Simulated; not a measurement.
C2H4BFO, SMILES OC1CB1F, a ladder of methods at one geometry

With the program's Python interface.

Interactive session:
```pycon
>>> from pathlib import Path
>>> import dft as az
>>> import numpy as np
>>> geometry_ang = [
...     ("O", [-0.5056, 1.3403, 0.6666]),
...     ("C", [0.3072, 0.5132, -0.017]),
...     ("C", [0.3176, -0.8285, 0.5595]),
...     ("B", [-0.3899, -0.6398, -0.815]),
...     ("F", [-1.2625, -1.1544, -1.9234]),
...     ("H", [-0.6829, 2.1694, 0.0399]),
...     ("H", [1.2767, 0.9242, -0.4471]),
...     ("H", [-0.2769, -0.9998, 1.4358]),
...     ("H", [1.3047, -1.3708, 0.4835]),
... ]
>>> c2h4bfo = az.Crystal.molecule()
>>> for symbol, xyz in geometry_ang:
...     c2h4bfo = c2h4bfo.atom(symbol, xyz)
...
>>> job = c2h4bfo.calculation().basis(gaussian="def2-SVP")
>>> print("functional    E (Ha)        dipole (D)   HOMO (eV)  LUMO (eV)")
functional    E (Ha)        dipole (D)   HOMO (eV)  LUMO (eV)
>>> for name in ["revpbe", "r2scan", "lda", "blyp"]:
...     summary = job.functional(name).forces().orbitals().run(threads=1, runs_dir="runs").report
...     lines = Path(summary["orbitals_path"]).read_text().splitlines()
...     field_of = lambda key: [line.split("=")[1].strip() for line in lines if line.startswith(key)]
...     orbitals = [(27.211386 * float(e), s, float(n)) for e, s, n in zip(field_of("Ene="), field_of("Spin="), field_of("Occup="))]
...     homo = max(e for e, _, n in orbitals if n > 0.5)
...     lumo = min(e for e, _, n in orbitals if n < 0.5)
...     dipole = 4.803205 * np.linalg.norm(summary["charge_distribution"]["dipole_moment_e_ang"])
...     print(f"{name:10s} {summary['free_energy_ev'] / 27.211386246:14.6f} {dipole:9.3f} {homo:11.3f} {lumo:10.3f}")
...
revpbe        -278.188067     1.738      -4.812     -1.980
r2scan        -278.122501     1.834      -5.152     -1.729
lda           -276.094292     1.831      -4.952     -2.358
blyp          -278.195378     1.736      -4.739     -1.905
```

Total energies depend on the basis set; only differences at equal settings carry meaning. The geometry is a force-field or estimated start, not a minimum of this method, and the basis set is short of its limit. A lower total doesn't mark the better method: functionals have no common bound, and MP2 and coupled cluster aren't variational. Levels such as HOMO and LUMO are orbital energies: with these approximate functionals they aren't the ionisation energy and electron affinity, and their gap isn't the fundamental gap. Timing: 12 s on 1 thread of Arm Neoverse V1 (shared host), peak memory 0.2 GiB.
